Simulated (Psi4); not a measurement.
# C2HCl2Si (SMILES C#C[Si](Cl)Cl), step by step

Aim: a geometry optimisation (UTPSSh-D3(BJ)/def2-SVP), then vibrational wavenumbers of C2HCl2Si. 

Program for the calculation: Psi4 1.11.

## (1) The system as given

C2HCl2Si has 6 atoms, charge 0, and is taken as a doublet. As SMILES, `C#C[Si](Cl)Cl`. Geometry: relaxed at PBE0-D4/def2-TZVP. The run starts from this shape.

Bond lengths: C1–C2 1.208 Å, C2–Si3 1.804 Å, Si3–Cl4 2.043 Å, Si3–Cl5 2.043 Å, C1–H6 1.066 Å. Angles: C1–C2–Si3 172.9°, C2–Si3–Cl4 109.7°, C2–Si3–Cl5 109.7°, Cl4–Si3–Cl5 110.2°, C2–C1–H6 179.0°.

## (2) A structure relaxation at UTPSSh-D3(BJ)/def2-SVP (density fitting) (run 1)

Input file input.dat:

```
memory 1600 mb

molecule {
  0 2
  C      1.324500     0.483500     1.111500
  C      0.521500     0.095400     0.297200
  Si    -0.504400    -0.583800    -1.021800
  Cl    -1.914000    -1.830600    -0.226100
  Cl    -1.406000     0.937000    -2.046300
  H      2.020400     0.834500     1.839400
}

set globals {
  basis        def2-SVP
  reference    uks
  geom_maxiter 60
}

e, wfn = opt('tpssh-d3(bj)', return_wfn=True)
```

Run with:

```
psi4 -n 1 input.dat output.dat
```

output.dat:

```text
[...]
  Running in c1 symmetry.
[...]
  Nuclear repulsion =  293.774262050739480
[...]
  Multiplicity = 2
[...]
  Nalpha       = 31
  Nbeta        = 30
[...]
    Number of basis functions: 87
[...]
   @DF-UKS iter   1: -1286.02776618117241   -4.16540e-02   7.53145e-03 DIIS/ADIIS
[...]
   @DF-UKS iter   9: -1286.32166615665892   -1.75078e-11   8.87195e-09 DIIS
[...]
   @S^2 Observed:                7.531773693E-01
[...]
    Orbital Energies [Eh]
    ---------------------
    Alpha Occupied:
       1A   -101.363193     2A   -101.363136     3A    -66.071876
       4A    -10.165734     5A    -10.142264     6A     -9.390486
       7A     -9.390460     8A     -7.143985     9A     -7.143983
      10A     -7.137201    11A     -7.137197    12A     -7.136519
      13A     -7.136517    14A     -5.305910    15A     -3.658695
      16A     -3.658130    17A     -3.655747    18A     -0.829163
      19A     -0.806053    20A     -0.741679    21A     -0.573563
      22A     -0.515962    23A     -0.427023    24A     -0.407193
      25A     -0.364152    26A     -0.334329    27A     -0.330381
      28A     -0.317967    29A     -0.303847    30A     -0.295305
      31A     -0.227036
[...]
  @DF-UKS Final Energy: -1286.32166615665892
   => Energetics <=
    Nuclear Repulsion Energy =            290.4959613794977145
    One-Electron Energy =               -2352.4840293643283076
    Two-Electron Energy =                 855.6994898238076530
    DFT Exchange-Correlation Energy =     -80.0242200244379234
    Empirical Dispersion Energy =          -0.0088679711980165
    VV10 Nonlocal Energy =                  0.0000000000000000
    Total Energy =                      -1286.3216661566589210
[...]
 Multipole Moments:
 ------------------------------------------------------------------------------------
     Multipole            Electronic (a.u.)      Nuclear  (a.u.)        Total (a.u.)
 ------------------------------------------------------------------------------------
 L = 1.  Multiply by 2.5417464519 to convert [e a0] to [Debye]
 Dipole X            :         -3.4891274            4.2049742            0.7158468
 Dipole Y            :         -1.2163713            1.3122767            0.0959054
 Dipole Z            :         -2.8234179            3.1691063            0.3456884
 Magnitude           :                                                    0.8007090
[...]
  -Total Gradient:
     Atom            X                  Y                   Z
    ------   -----------------  -----------------  -----------------
       1       -0.000016931914     0.000008079629     0.000009698997
       2        0.000064132822     0.000058132151     0.000103529053
       3       -0.000065238851    -0.000013509820    -0.000034437391
       4        0.000048564089     0.000000871218    -0.000016059291
       5        0.000042835545    -0.000025034541     0.000001462423
       6        0.000017952412    -0.000004400499    -0.000002135058
[...]
    Final optimized geometry and variables:
    Molecular point group: c1
    Full point group: C1
    Geometry (in Angstrom), charge = 0, multiplicity = 2:
    C            2.205109574806     0.813034220007     1.851764446532
    C            1.397199142632     0.417190774706     1.024296852382
    SI           0.368371678726    -0.268783500135    -0.305871815704
    CL          -1.064325986450    -1.520935002924     0.512645392370
    CL          -0.550158174228     1.280064222158    -1.329531433328
    H            2.900351426336     1.170849215579     2.589919153398
    Psi4 run time: 0:00:59.63
[...]
```

The script printed:

```text
Optimizer: Optimization complete!
```

It took 61 s on 1 thread of Intel Xeon 6975P-C (Granite Rapids), shared host; peak memory 0.86 GiB.

Steps, from the record of the run:

```tsv
step	energy from the first frame kept (eV)	largest force (eV/Å)
0	0.0000	1.2369
1	-0.0277	0.2169
2	-0.0293	0.0518
3	-0.0294	0.0069
```

After the run. Bond lengths: C1–C2 1.222 Å, C2–Si3 1.816 Å, Si3–Cl4 2.071 Å, Si3–Cl5 2.071 Å, C1–H6 1.075 Å. Angles: C1–C2–Si3 173.0°, C2–Si3–Cl4 109.3°, C2–Si3–Cl5 109.3°, Cl4–Si3–Cl5 109.9°, C2–C1–H6 178.9°.

## (3) The harmonic vibrations at UTPSSh-D3(BJ)/def2-SVP (density fitting) (run 2)

Input file input.in:

```
memory 1.6 GB

molecule system {
  0 2
  C      2.53717464     0.92465811     2.12661463
  C      1.01044601     0.17662136     0.56292863
  Si    -0.93375714    -1.11968163    -1.95072648
  Cl    -3.64116209    -3.48590597    -0.40395353
  Cl    -2.66952728     1.80721690    -3.88516164
  H      3.85099161     1.60083046     3.52152542
  units au
}

set basis def2-SVP
set reference uks
set t 700.0
set rotational_symmetry_number 1

freq("tpssh-d3bj2b")
```

Run with:

```
psi4 -i input.in -o input.out -n 1
```

input.out, cut to the lines that bear on the results:

```text
[...]
  Running in c1 symmetry.
[...]
  Nuclear repulsion =  290.495967565555588
[...]
  Multiplicity = 2
[...]
  Nalpha       = 31
  Nbeta        = 30
[...]
    Number of basis functions: 87
[...]
   @DF-UKS iter   1: -1286.04607882984692   -1.29351e-01   7.31524e-03 DIIS/ADIIS
[...]
   @DF-UKS iter  16: -1286.32166373661471   -3.86535e-12   6.23546e-09 DIIS
[...]
   @S^2 Observed:                7.531775343E-01
[...]
  @DF-UKS Final Energy: -1286.32166373661471
   => Energetics <=
    Nuclear Repulsion Energy =            290.5058356000285471
    One-Electron Energy =               -2352.5021403754608400
    Two-Electron Energy =                 855.7083182601099907
    DFT Exchange-Correlation Energy =     -80.0248087529010093
    Empirical Dispersion Energy =          -0.0088684683914489
    VV10 Nonlocal Energy =                  0.0000000000000000
    Total Energy =                      -1286.3216637366147097
[...]
 Multipole Moments:
[...]
  -Total Gradient:
     Atom            X                  Y                   Z
    ------   -----------------  -----------------  -----------------
       1        0.000840850964     0.000444002165     0.001044905144
       2        0.000057174829     0.000058818259     0.000061297189
       3       -0.000060070896    -0.000004488785    -0.000051406178
       4        0.000049297186     0.000003518270    -0.000012432295
       5        0.000045417895    -0.000033626962     0.000007800886
       6       -0.000841394305    -0.000444322735    -0.000987824997
[...]
  ==> Harmonic Vibrational Analysis <==
[...]
  Freq [cm^-1]                 84.4692             139.0144            172.2582
[...]
  IR activ [km/mol]             0.5877              2.4556              1.1321
[...]
  Freq [cm^-1]                 317.6620            335.0566            488.3746
[...]
  IR activ [km/mol]            13.1373             21.5020             45.9688
[...]
  Freq [cm^-1]                 593.0056            673.1899            720.4878
[...]
  IR activ [km/mol]            174.9233            130.2091            31.8530
[...]
  Freq [cm^-1]                 740.7958           2109.0174           3453.1484
[...]
  IR activ [km/mol]            31.8041             54.1828             57.4651
[...]
  Total E_0, Enthalpy at 0 [K]                                                        -1286.29927979 [Eh]
[...]
  Total H, Enthalpy at  700.00 [K]                                                    -1286.27601291 [Eh]
[...]
```

Standard output:

```text
Warning: used thermodynamics relations inappropriate for low-frequency modes: ['84.4692' '139.0144' '172.2582' '317.6620' '335.0566' '488.3746'
 '593.0056']
```

Run time: 7.7 min. Hardware: 1 thread of Intel Xeon 6975P-C (Granite Rapids), shared host; peak memory 0.87 GiB.

## (4) Summary of results

```
                                                                             quantity              value
                               run 1, UTPSSh-D3(BJ)/def2-SVP: total energy at the end     -1286.32167 Eh
                                         run 1, UTPSSh-D3(BJ)/def2-SVP: dipole moment             2.04 D
                    run 1, UTPSSh-D3(BJ)/def2-SVP: HOMO energy (highest over α and β)           -6.18 eV
                     run 1, UTPSSh-D3(BJ)/def2-SVP: LUMO energy (lowest over α and β)           -3.66 eV
                                     run 1, UTPSSh-D3(BJ)/def2-SVP: dispersion energy      -23.28 kJ/mol
                                                  run 1, UTPSSh-D3(BJ)/def2-SVP: ⟨S²⟩              0.753
                            run 2, UTPSSh-D3(BJ)/def2-SVP: lowest harmonic wavenumber            84 cm⁻¹
                           run 2, UTPSSh-D3(BJ)/def2-SVP: highest harmonic wavenumber          3453 cm⁻¹
                                     run 2, UTPSSh-D3(BJ)/def2-SVP: zero-point energy        58.8 kJ/mol
run 2, UTPSSh-D3(BJ)/def2-SVP: ideal-gas entropy at 700 K (symmetry number 1 as used)  104.6 cal/(mol K)
```

**Reading.** The optimisation (run 1, UTPSSh-D3(BJ)/def2-SVP) took 4 steps and changed the energy by -0.029 eV. All 12 modes are real, so the shape is a minimum at this level.
